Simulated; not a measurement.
## CH5ClSeSi, SMILES C[SiH](Cl)[SeH]: a rigid scan of one bond angle, step by step

Computed with the program's Python interface.

Interactive session:
```pycon
>>> import dft as az
>>> from ase import Atoms
>>> BASIS = "def2-SVP"
>>> FUNCTIONAL = "HF"
>>> FMAX = 0.02
>>> atoms = Atoms(["C", "Si", "Cl", "Se", "H", "H", "H", "H", "H"], positions=[
...     (0.0019, 0.4827, -1.0603),
...     (0.3092, -0.7192, 0.2712),
...     (2.0719, -0.2082, 1.2153),
...     (-1.3147, -0.693, 1.7859),
...     (-0.9946, 0.2528, -1.5959),
...     (-0.1378, 1.5545, -0.6262),
...     (0.8076, 0.5248, -1.8071),
...     (0.4722, -2.0395, -0.327),
...     (-1.1274, 0.7989, 2.1269),
... ])
>>> # start the scan from a relaxed geometry
>>> first = (
...     az.Crystal.molecule_from_ase(atoms).calculation()
...     .basis(gaussian=BASIS)
...     .functional(FUNCTIONAL)
...     .relax(force_tolerance=FMAX, max_steps=80)
... )
>>> atoms.positions = first.run(threads=1).report["positions_ang"]

>>> rows = []
>>> for angle in [90, 100, 110, 120, 135, 150, 165, 179]:
...     bent = atoms.copy()
...     bent.set_angle(1, 3, 8, angle, indices=[8])
...     setup = (
...         az.Crystal.molecule_from_ase(bent).calculation()
...         .basis(gaussian=BASIS)
...         .functional(FUNCTIONAL)
...     )
...     rows.append((angle, setup.run(threads=1).report["free_energy_ev"]))
...
>>> floor = min(e for _, e in rows)
>>> for angle, e in rows:
...     print(f"angle Si1-Se3-H8 = {angle:3d} deg   {1000 * (e - floor):9.1f} meV")
...
angle Si1-Se3-H8 =  90 deg         3.1 meV
angle Si1-Se3-H8 = 100 deg         0.0 meV
angle Si1-Se3-H8 = 110 deg       113.8 meV
angle Si1-Se3-H8 = 120 deg       332.9 meV
angle Si1-Se3-H8 = 135 deg       824.3 meV
angle Si1-Se3-H8 = 150 deg      1436.7 meV
angle Si1-Se3-H8 = 165 deg      2019.8 meV
angle Si1-Se3-H8 = 179 deg      2313.3 meV
```

The scan is rigid, and the energies are electronic, in a modest basis. The zero is the lowest point of the grid, which needn't be the minimum. Timing: 25 s on 1 thread of Intel(R) Xeon(R) 6975P-C (Granite Rapids), with other jobs on the host, peak memory 0.32 GiB.

(Lines on the test bed's own set-up are left out of the output.)
